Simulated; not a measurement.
# NiC: one candidate of a structure search

The task: take a trial cell of NiC to zero force and stress.

Method: DFT PBE, scalar-relativistic, plane waves, PAW.

**1. Starting point**

Symmetry: P4_2/mmc, No. 131, tetragonal system. The conventional cell has a = 3.498 Å, b = 3.498 Å, c = 4.947 Å, α = 90.00°, β = 90.00°, γ = 90.00°. Ni (site symmetry -4m2) is surrounded by 4 C at 2.14 Å. C (site symmetry mmm) is surrounded by 4 Ni at 2.14 Å.

Coordinates:

```xyz
4
Lattice="3.4979 0.0000 0.0000 0.0000 3.4979 0.0000 0.0000 0.0000 4.9467" Properties=species:S:1:pos:R:3 pbc="T T T"
Ni    1.7489    1.7489    1.2367
Ni    1.7489    1.7489    3.7101
C     0.0000    1.7489    0.0000
C     1.7489    0.0000    2.4734
```

Recipe of the guess: ordered vacancies on the cation sites of antifluorite (P4_2/mmc, No. 131). The dimensions are guesses.

**2. A first look at the guess**

input.yaml reads:

```yaml
crystal:
  lattice:
    - [3.49787135, 0.0, 0.0]
    - [0.0, 3.49787135, 0.0]
    - [0.0, 0.0, 4.94673711]
  atoms:
    - { symbol: Ni, position: [0.5, 0.5, 0.25], spin: 2.0 }
    - { symbol: Ni, position: [0.5, 0.5, 0.75], spin: 2.0 }
    - { symbol: C, position: [0.0, 0.5, 0.0] }
    - { symbol: C, position: [0.5, 0.0, 0.5] }
basis:
  ecutwfc: 420
kpoints:
  mp_grid: { grid: [6, 6, 4] }
hamiltonian:
  xc: pbe
scf:
  occupations: { method: gaussian, width: 0.1 }
  lower_state_search: "off"
output:
  forces: true
  stress: true
  eigenvalues: true
  populations: true
magnetization:
  spin_polarized: true
```

Launch:

```
> dft run input.yaml --threads 1 --pin off --max-ram 2560MiB --backend cpu --events-out ev --progress --plain --runs-dir out
```

Log, cut to the lines that bear on the results:

```text
[...]
SCF converged after 16 iterations
Magnetization: -0.0000 μB (22.0000 up, 22.0000 down)
Absolute magnetization: 0.0000 μB (∫|ρ↑−ρ↓|, with the PAW one-centre terms)
Spin contamination: 0.0000 ħ² per cell (⟨S²⟩ above its minimum at these occupations)
Per-site moments (μB) at R_I (Å): [(-1.996885266160633e-7, 0.8835749997596064), (-1.9968852657993372e-7, 0.8835749997596064), (-2.9906366485158708e-6, 0.8835749997596064), (-2.990636648679426e-6, 0.8835749997596064)]
Free energy (F): -12174.630102 eV
[...]
E sigma→0 (E₀):  -12174.620414 eV
Entropy (-TS):   -0.019376 eV (-4.844 meV/atom)
Fermi energy:    6.885470 eV
[...]
--- Forces (eV/Å), atoms counted from 1 ---
  atom   1  Ni     0.00000000     0.00000000     0.00000000
  atom   2  Ni     0.00000000     0.00000000    -0.00000000
  atom   3  C      0.00000000     0.00000000     0.00000000
  atom   4  C      0.00000000     0.00000000     0.00000000
[...]
--- Stress (GPa, compression-positive) ---
      -31.088772       0.000000       0.000000
        0.000000     -31.088772       0.000000
        0.000000       0.000000     -28.007487
  P = ⅓ Tr σ = -30.0617 GPa (-300.617 kbar)
--- Band table (eV; the first three rows and the last of 60) ---
[...]
--- Löwdin populations: 4 sites ---
  site symbol       q [e]    m [muB]
     0     Ni     17.1924     0.0000
     1     Ni     17.1924     0.0000
     2      C      4.6806    -0.0000
     3      C      4.6806    -0.0000
  spilling = 0.005774 (of n_electrons = 44.000000)
```

Wall time 17 s (1 thread of AMD EPYC (Zen 3), shared host); peak memory 0.4 GiB.

Per atom:

```
atom  Löwdin electrons
 Ni1             17.19
 Ni2             17.19
  C3              4.68
  C4              4.68
```

The Löwdin counts miss 0.25 of the 44 electrons, which the atomic orbitals do not span, so they are no charges.

Read-out: pressure -30.1 GPa, largest force 0.00 eV/Å, gap on this mesh none (metal). A guess like this is first relaxed loosely on the coarse mesh.

**3. A loose first relaxation**

input.yaml: that of step 2 with these lines changed.

```diff
@@ -26 +26,6 @@
   spin_polarized: true
+relax:
+  adjacent_minimum: "off"
+  f_tol: 0.04
+  max_steps: 70
+  cell: { stress_tol: 0.4 }
```

Launch:

```
> dft run input.yaml --threads 1 --pin off --max-ram 2560MiB --backend cpu --events-out ev --progress --plain --runs-dir out
```

Log:

```text
Warning: RAYON_NUM_THREADS=1 ignored (pool sized by the plan → 1); use --threads N
Engine: dft, x86_64-unknown-linux-gnu
Pseudopotentials: kind: paw
Pseudopotential: Ni, paw, valence charge 18, recommended cutoff 420 eV (normal), Ni.paw
Pseudopotential: C, paw, valence charge 4, recommended cutoff 420 eV (normal), C.paw
Functional definition: PBE
  parameter kappa = 0.804
  parameter beta = 0.06672455060314922
  exchange = pbe_x(kappa = kappa, mu = beta*pi^2/3)
  correlation = pbe_c(beta = beta)
Crystal: 4 atoms, lattice volume = 60.524 Å³
Basis set: ecut = 420 eV, 1197 PW (Γ), exchange–correlation on 48×48×72 points (8 copies of the dense FFT grid, shifted against one another)
Bands: 29, of which v1, the nominal top of the filled ones, is band 22 counted from 1 (21 counted from 0)
Symmetry: 16 space group operations
Space group: P42/mmc (ITA 131), of the structure as read, at distance tolerance 3.9e-5 Å
Magnetic group: BNS 131.435 (UNI 1095), of the structure as read, at distance tolerance 3.9e-5 Å
k-points: 30 of 144
Non-local potential: Ni, projectors of the file, l = 0: 3, l = 1: 2, l = 2: 3, l = 3: 1
Non-local potential: C, projectors of the file, l = 0: 2, l = 1: 2, l = 2: 1
PAW form: soft (Blöchl's): semilocal exchange-correlation on the pseudo side does not see the compensation charge
PAW one-centre angular grid: Ni, 590 points (default); XC on 64 Gauss nodes
PAW one-centre angular grid: C, 110 points (default); XC on 64 Gauss nodes
Initial density: superposition of atomic densities (chi_scale 0.1, normalization cell)
Starting moments: Σ|m| = 4 μB on 2 of 4 sites
Initial wavefunctions: pseudopotential atomic-orbital guess
Functional: x = pbe(κ = 0.804, μ = 0.2195149727645171), c = pbe(β = 0.06672455060314922)
SCF iter   1: F=—  HF=-12174.107865 eV  |F-HF|=—  |Δ(HF+E_count)|=         —  Δρ=1.34e-1 (↑7.87e-2 ↓1.34e-1)  dr2=2.64e0  dr2_m=5.93e0  M=1.200 μB ∫|m|=1.586 μB  β_m=0.30  ethr=3.10e-3  ⟨swp⟩=5.0  Hψ=6309  notcnv=0
preconditioner: auto → Kerker (q_TF=auto, 2.587 Å⁻¹)  [metal: Δε(μ)=0.005 eV  Ē_g=7.686 eV  σ=0.100 eV  W_gap=0.03  n_scr=20 (ndim 8)  ℏωp=25.3 eV  f_vac=0.008  D(μ)=2.97/eV (n_scr^D=28)]
spin=Collinear: Kerker preconditioning applied to the charge; magnetization (m = ρ↑ − ρ↓) channel mixes plain (no charge-response kernel on spin).
SCF iter   2: F=—  HF=-12173.965891 eV  |F-HF|=—  |Δ(HF+E_count)|=   1.42e-1  Δρ=1.03e-1 (↑1.03e-1 ↓7.24e-2)  dr2=1.27e0  dr2_m=4.03e0  M=1.596 μB ∫|m|=2.041 μB  β_m=0.30  ethr=3.10e-3  ⟨swp⟩=2.4  Hψ=2926  notcnv=0  defer=111
Mixer restart at iter 2: flushing history
spin-set hold released at iteration 2 (the charge has settled, or the pull on large starting moments outlasts its swing): the magnetisation degrees of freedom join the quasi-Newton model from the next iteration; the mixer history was flushed
SCF iter   3: F=—  HF=-12174.204019 eV  |F-HF|=—  |Δ(HF+E_count)|=   2.38e-1  Δρ=1.13e-1 (↑6.40e-2 ↓1.13e-1)  dr2=1.76e0  dr2_m=4.21e0  M=1.008 μB ∫|m|=1.442 μB  β_m=0.65  ethr=2.90e-3  ⟨swp⟩=2.4  Hψ=2535  notcnv=0  defer=111
SCF iter   4: F=—  HF=-12174.590598 eV  |F-HF|=—  |Δ(HF+E_count)|=   3.87e-1  Δρ=7.35e-2 (↑7.35e-2 ↓1.86e-2)  dr2=1.78e0  dr2_m=1.01e0  M=0.923 μB ∫|m|=1.338 μB  β_m=0.67  ethr=2.90e-3  ⟨swp⟩=2.2  Hψ=3053  notcnv=0  defer=108
SCF iter   5: F=—  HF=-12174.620141 eV  |F-HF|=—  |Δ(HF+E_count)|=   2.95e-2  Δρ=1.40e-2 (↑1.40e-2 ↓2.63e-3)  dr2=1.19e-1  dr2_m=2.19e-2  M=0.107 μB ∫|m|=0.313 μB  β_m=0.85  ethr=2.90e-3  ⟨swp⟩=2.1  Hψ=2352  notcnv=0  defer=109
SCF iter   6: F=—  HF=-12174.640259 eV  |F-HF|=—  |Δ(HF+E_count)|=   2.01e-2  Δρ=1.06e-2 (↑1.06e-2 ↓9.44e-3)  dr2=1.72e-1  dr2_m=9.41e-4  M=-0.023 μB ∫|m|=0.083 μB  β_m=0.85  ethr=2.71e-4  ⟨swp⟩=1.9  Hψ=2375  notcnv=0  defer=95
SCF iter   7: F=—  HF=-12174.629296 eV  |F-HF|=—  |Δ(HF+E_count)|=   1.10e-2  Δρ=4.75e-3 (↑4.75e-3 ↓1.76e-3)  dr2=1.15e-2  dr2_m=3.32e-3  M=-0.086 μB ∫|m|=0.090 μB  β_m=0.92  ethr=2.71e-4  ⟨swp⟩=2.0  Hψ=2352  notcnv=0  defer=97
SCF iter   8: F=—  HF=-12174.630105 eV  |F-HF|=—  |Δ(HF+E_count)|=   8.09e-4  Δρ=2.06e-3 (↑2.06e-3 ↓1.10e-3)  dr2=4.90e-3  dr2_m=2.32e-4  M=-0.035 μB ∫|m|=0.037 μB  β_m=0.96  ethr=2.62e-5  ⟨swp⟩=1.1  Hψ=1779  notcnv=0  defer=97
SCF iter   9: F=—  HF=-12174.630061 eV  |F-HF|=—  |Δ(HF+E_count)|=   4.43e-5  Δρ=7.53e-4 (↑5.19e-4 ↓7.53e-4)  dr2=8.63e-4  dr2_m=1.90e-5  M=-0.009 μB ∫|m|=0.014 μB  β_m=0.94  ethr=1.11e-5  ⟨swp⟩=1.0  Hψ=1632  notcnv=0  defer=97
SCF iter  10: F=—  HF=-12174.630088 eV  |F-HF|=—  |Δ(HF+E_count)|=   2.72e-5  Δρ=1.03e-4 (↑8.63e-5 ↓1.03e-4)  dr2=1.33e-5  dr2_m=2.16e-6  M=-0.004 μB ∫|m|=0.005 μB  β_m=0.97  ethr=1.96e-6  ⟨swp⟩=1.3  Hψ=1869  notcnv=0  defer=97
SCF iter  11: F=—  HF=-12174.630101 eV  |F-HF|=—  |Δ(HF+E_count)|=   1.30e-5  Δρ=4.34e-5 (↑4.34e-5 ↓2.65e-5)  dr2=9.74e-7  dr2_m=3.35e-7  M=-0.002 μB ∫|m|=0.002 μB  β_m=0.99  ethr=3.01e-8  ⟨swp⟩=2.0  Hψ=2758  notcnv=0  defer=97
iter 12 did not close the SCF: its close was put off for a magnetic moment that had not settled (scf_convergence_deferred on its scf_iter line)
SCF iter  12: F=-12174.630102 eV  HF=-12174.630102 eV  |F-HF|=5.88e-8  |Δ(HF+E_count)|=   8.39e-7  Δρ=1.07e-5 (↑7.42e-6 ↓1.07e-5)  dr2=4.86e-8  dr2_m=2.64e-8  M=-0.001 μB ∫|m|=0.001 μB  β_m=0.99  ethr=2.27e-10  ⟨swp⟩=7.3  Hψ=7687  notcnv=0
SCF iter  13: F=—  HF=-12174.630102 eV  |F-HF|=—  |Δ(HF+E_count)|=   1.22e-7  Δρ=1.19e-5 (↑1.19e-5 ↓1.16e-5)  dr2=2.66e-7  dr2_m=3.72e-9  M=-0.000 μB ∫|m|=0.000 μB  β_m=1.00  ethr=1.10e-10  ⟨swp⟩=2.4  Hψ=2768  notcnv=0  recentre
iter 14 did not close the SCF: its close was put off for a magnetic moment that had not settled (scf_convergence_deferred on its scf_iter line)
SCF iter  14: F=-12174.630102 eV  HF=-12174.630102 eV  |F-HF|=8.80e-9  |Δ(HF+E_count)|=   2.62e-8  Δρ=4.89e-6 (↑3.25e-6 ↓4.89e-6)  dr2=1.25e-8  dr2_m=5.22e-9  M=-0.000 μB ∫|m|=0.000 μB  β_m=0.89  ethr=1.10e-10  ⟨swp⟩=2.0  Hψ=5189  notcnv=0
iter 15 did not close the SCF: its close was put off for a magnetic moment that had not settled (scf_convergence_deferred on its scf_iter line)
SCF iter  15: F=-12174.630102 eV  HF=-12174.630102 eV  |F-HF|=1.61e-9  |Δ(HF+E_count)|=   2.22e-8  Δρ=1.64e-6 (↑1.17e-6 ↓1.64e-6)  dr2=2.15e-9  dr2_m=3.05e-10  M=-0.000 μB ∫|m|=0.000 μB  β_m=0.82  ethr=2.83e-11  ⟨swp⟩=1.8  Hψ=4797  notcnv=0
SCF iter  16: F=-12174.630102 eV  HF=-12174.630102 eV  |F-HF|=1.82e-12  |Δ(HF+E_count)|=  8.29e-10  Δρ=1.48e-7 (↑1.36e-7 ↓1.48e-7)  dr2=7.62e-12  dr2_m=8.29e-12  M=-0.000 μB ∫|m|=0.000 μB  ethr=4.88e-12  ⟨swp⟩=1.8  Hψ=4631  notcnv=0
WARN: the starting moments were not kept: the SCF closed with an absolute magnetisation of 9.8e-6 μB, where they sum to 4 μB in size (2 sites). That is at most 0.1 of that sum. Measured as dr2_m measures the in/out step, that magnetisation stands 2.0e-11 eV from none, at or under the dr2_threshold of 1.0e-7 eV: it is no larger than a step whose dr2_m would equal this threshold. The system may hold no moment; this SCF shows only that its start led to no more than that. To try another start: raise the starting moments (crystal.atoms[].spin, magnetization.per_species, magnetization.initial_magnetization, or on a non-collinear deck that types none of these the spinor_matrix: blocks that start its atoms; where the total moment is fixed, keep their sum and leave initial_magnetization as it is; typed ones take the place of any that the run laid by itself, positive ones on a crystal's lanthanoids without a Hubbard term where scf.initial_density.shell_occupations: [] is typed) or, if the notice of its spin-set hold's release reads "site moments contracting" or "site moments show no strong build", lengthen the hold (scf.mixing.spin_hold: { on: { confirm: 4 } }). Each may lead to a state that holds a moment. A second SCF, from the converged charge density, with the starting moments and any scf.initial_density.shell_occupations laid on it anew, would have followed, and was not run: the deck does not ask for one (magnetization.retry_lost_moments is false, the default). To let it run, set magnetization.retry_lost_moments: true and run the deck again, where that key's refused combinations let it; where memory then withholds it, that run's warning says so.
SCF 1 converged in 16 iterations: F = -12174.630102 eV  dr2 = 7.62e-12
relax step   1: F+E_penalty+E_count = -12174.63010167 eV  Δ(F+E_penalty+E_count) = +0.000e0 eV  max|allowed force component| = 3.469e-18 eV/Å  Δτ_max = 0.0000 Å  P = -30.062 GPa  Ω = 60.524 Å³  (16 SCF iters, dr2 threshold 1.00e-7 eV, accepted)
[... from here on, the SCF cycles and remarks between the steps are left out ...]
relax step   2: F+E_penalty+E_count = -12175.93422851 eV  Δ(F+E_penalty+E_count) = -1.304e0 eV  max|allowed force component| = 1.075e-29 eV/Å  Δτ_max = 0.0000 Å  P = -25.555 GPa  Ω = 53.308 Å³  energy of the carried Pulay correction = +8.003e-3 eV  (13 SCF iters, dr2 threshold 4.00e-7 eV, accepted)
relax step   3: F+E_penalty+E_count = -12176.83943957 eV  Δ(F+E_penalty+E_count) = -9.052e-1 eV  max|allowed force component| = 2.602e-18 eV/Å  Δτ_max = 0.0000 Å  P = -13.677 GPa  Ω = 46.576 Å³  energy of the carried Pulay correction = +1.648e-2 eV  (16 SCF iters, dr2 threshold 4.00e-7 eV, accepted)
relax step   4: F+E_penalty+E_count = -12177.15848896 eV  Δ(F+E_penalty+E_count) = -3.190e-1 eV  max|allowed force component| = 2.168e-18 eV/Å  Δτ_max = 0.0000 Å  P = +3.303 GPa  Ω = 41.474 Å³  energy of the carried Pulay correction = +2.353e-2 eV  (11 SCF iters, dr2 threshold 4.00e-7 eV, accepted)
relax step   5: F+E_penalty+E_count = -12177.20865228 eV  Δ(F+E_penalty+E_count) = -5.016e-2 eV  max|allowed force component| = 1.735e-18 eV/Å  Δτ_max = 0.0000 Å  P = +0.393 GPa  Ω = 41.517 Å³  energy of the carried Pulay correction = +2.323e-2 eV  (9 SCF iters, dr2 threshold 4.00e-7 eV, accepted)
relax step   6: F+E_penalty+E_count = -12177.20890700 eV  Δ(F+E_penalty+E_count) = -2.547e-4 eV  max|allowed force component| = 8.240e-18 eV/Å  Δτ_max = 0.0000 Å  P = -0.052 GPa  Ω = 41.568 Å³  energy of the carried Pulay correction = +2.314e-2 eV  (8 SCF iters, dr2 threshold 4.00e-7 eV, accepted)
relax step   7: F+E_penalty+E_count = -12177.19989075 eV  Δ(F+E_penalty+E_count) = +9.016e-3 eV  max|allowed force component| = 6.939e-18 eV/Å  Δτ_max = 0.0000 Å  P = -0.247 GPa  Ω = 41.568 Å³  stress off target by 3.14e-1 GPa  SCF on the basis re-selected at this cell (its energy is not comparable with the rows above)  (7 SCF iters)
basis re-selected at this cell: Δ(F+E_penalty+E_count) = +9.016e-3 eV, ΔP = -0.194 GPa vs the last step (what re-selecting the basis moved, of the pressure what is left beyond the Pulay correction that the steps carried, after the strain that the cell walked since its last selection, with what the two solves' SCF thresholds leave and, on support functions, any second-order correction that the steps lacked; it is no measure of the basis error at this ecutwfc). The dense FFT grid was sized anew with the basis: this SCF ran on 20×20×36 points, the steps before it on 24×24×36, so part of this shift can come from that change (see relax.cell in the input reference). This SCF's stress stands 3.14e-1 GPa from its target on what of the cell is left free (relax.cell.stress_tol is 4.00e-1 GPa) and its largest allowed force component is 6.94e-18 eV/Å (relax.f_tol is 4.00e-2 eV/Å): within both
SCF converged after 7 iterations
Magnetization: -0.0000 μB (22.0000 up, 22.0000 down)
Absolute magnetization: 0.0000 μB (∫|ρ↑−ρ↓|, with the PAW one-centre terms)
Spin contamination: 0.0000 ħ² per cell (⟨S²⟩ above its minimum at these occupations)
Per-site moments (μB) at R_I (Å): [(-2.625778412392435e-7, 0.7838568385590792), (-2.6257784120254984e-7, 0.7838568385590792), (-7.954232902625334e-8, 0.7838568385590792), (-7.954232888856468e-8, 0.7838568385590792)]
Free energy (F): -12177.199891 eV
Harris-Foulkes:  -12177.199891 eV  (|F-HF|=4.00e-11)
Internal energy: -12177.184413 eV  (E = F + TS)
E sigma→0 (E₀):  -12177.192152 eV
Entropy (-TS):   -0.015477 eV (-3.869 meV/atom)
Fermi energy:    12.617414 eV
--- Per-component energies (eV) ---
  E_band       = -772.884461
  E_kinetic    = 728.279595
  E_local      = -8806.544909  (includes V_loc(G=0)·N_el)
  E_nonlocal   = 1314.688539
  E_hartree    = 3683.957370
  E_xc         = -263.977570
  E_vxc        = -335.501685  (∫ρ·V_xc dr)
  E_paw        = -3445.325889  (= ΣΔE_a)
  E_vpaw       = -1041.721021  (= ΣTr[D̂ρ^β])
  E_aug_tail   = 0.001136  (compensation charges beyond the density's cutoff)
  E_ewald      = -5388.262686
  E_smearing   = -0.015477  (= −TS)
  E_closure    = -0.000000  (closes the sum)
  Σ components = -12177.199891   (vs F -12177.199891, Δ=0.00e0)
--- Forces (eV/Å), atoms counted from 1 ---
  atom   1  Ni     0.00000000     0.00000000     0.00000000
  atom   2  Ni     0.00000000     0.00000000    -0.00000000
  atom   3  C     -0.00000000     0.00000000     0.00000000
  atom   4  C     -0.00000000     0.00000000     0.00000000
  max |Σ_I F_I| component: 8.87e-31 eV/Å
--- Stress (GPa, compression-positive) ---
       -0.313683      -0.000000       0.000000
       -0.000000      -0.313683       0.000000
        0.000000       0.000000      -0.112425
  P = ⅓ Tr σ = -0.2466 GPa (-2.466 kbar)
--- Band table (eV; the first three rows and the last of 60) ---
  k-point 0 ↑: bands = ["-91.9032", "-91.8862", "-52.4492", "-52.2850", "-52.2372", "-52.2372", "-52.2201", "-52.2201", "-1.2120", "1.5785", "5.9777", "7.1255", "7.1255", "7.5236", "8.1950", "9.2417", "10.1679", "10.3332", "10.3332", "10.3739", "12.0136", "12.1830", "12.1830", "15.8301", "16.4941", "16.4941", "19.6471", "20.7990", "24.8637"]
[... 3 lines left out ...]
--- Relaxed structure (6 steps of the walk, 6 accepted, 1 SCFs on fresh bases) ---
  F+E_penalty+E_count = -12177.19989075 eV   max|allowed force component| = 6.939e-18 eV/Å   (the final SCF, on the basis selected at the relaxed cell)
  cell:  # Å, volume = 41.5684 Å³
    - [2.9310680040934627, -1.0080375042238505e-33, 0.0]
    - [1.7372561243006787e-33, 2.931068004093463, 0.0]
    - [0.0, 0.0, 4.8385028522196185]
  atoms:
    - { symbol: Ni, position: [0.5, 0.5, 0.25] }
    - { symbol: Ni, position: [0.5, 0.5, 0.75] }
    - { symbol: C, position: [-1.5850265921453455e-35, 0.5, 1.520833567252706e-35] }
    - { symbol: C, position: [0.5, -1.715585869373881e-36, 0.5] }
--- Löwdin populations: 4 sites ---
  site symbol       q [e]    m [muB]
     0     Ni     17.1432    -0.0000
     1     Ni     17.1432    -0.0000
     2      C      4.7218    -0.0000
     3      C      4.7218    -0.0000
  spilling = 0.006137 (of n_electrons = 44.000000)
```

It took 1.8 min on 1 thread of AMD EPYC (Zen 3), shared host; peak memory 0.41 GiB.

The steps of the relaxation:

```
step  E - E(step 1) (eV/cell)  largest force component (eV/Å)  pressure (GPa)  volume (Å³)
   1                   0.0000                          0.0000          -30.06        60.52
   2                  -1.3041                          0.0000          -25.55        53.31
   3                  -2.2093                          0.0000          -13.68        46.58
   4                  -2.5284                          0.0000            3.30        41.47
   5                  -2.5786                          0.0000            0.39        41.52
   6                  -2.5788                          0.0000           -0.05        41.57
   7                  -2.5698                          0.0000           -0.25        41.57
```

Step 1 is the start. Step 7 repeats the geometry before it on a plane-wave basis chosen anew for that cell, so its energy need not be comparable with the rows above.

|  | before | after | change |
| --- | --- | --- | --- |
| a (Å) | 3.498 | 2.931 | -16.2 % |
| b (Å) | 3.498 | 2.931 | -16.2 % |
| c (Å) | 4.947 | 4.839 | -2.2 % |
| volume (Å³/atom) | 15.13 | 10.39 | -31.3 % |
| shortest distance (Å) | 2.142 | 1.900 | -11.3 % |
| space group (0.01 Å) | P4_2/mmc | P4_2/mmc | same |

Forces and stress were held to the start's 16 operations: a distortion of lower symmetry was not tested.

Site by site:

```
atom  Löwdin electrons
 Ni1             17.14
 Ni2             17.14
  C3              4.72
  C4              4.72
```

The Löwdin counts miss 0.27 of the 44 electrons, which the atomic orbitals do not span, so they are no charges.

(Continued in part 2 of 2.)
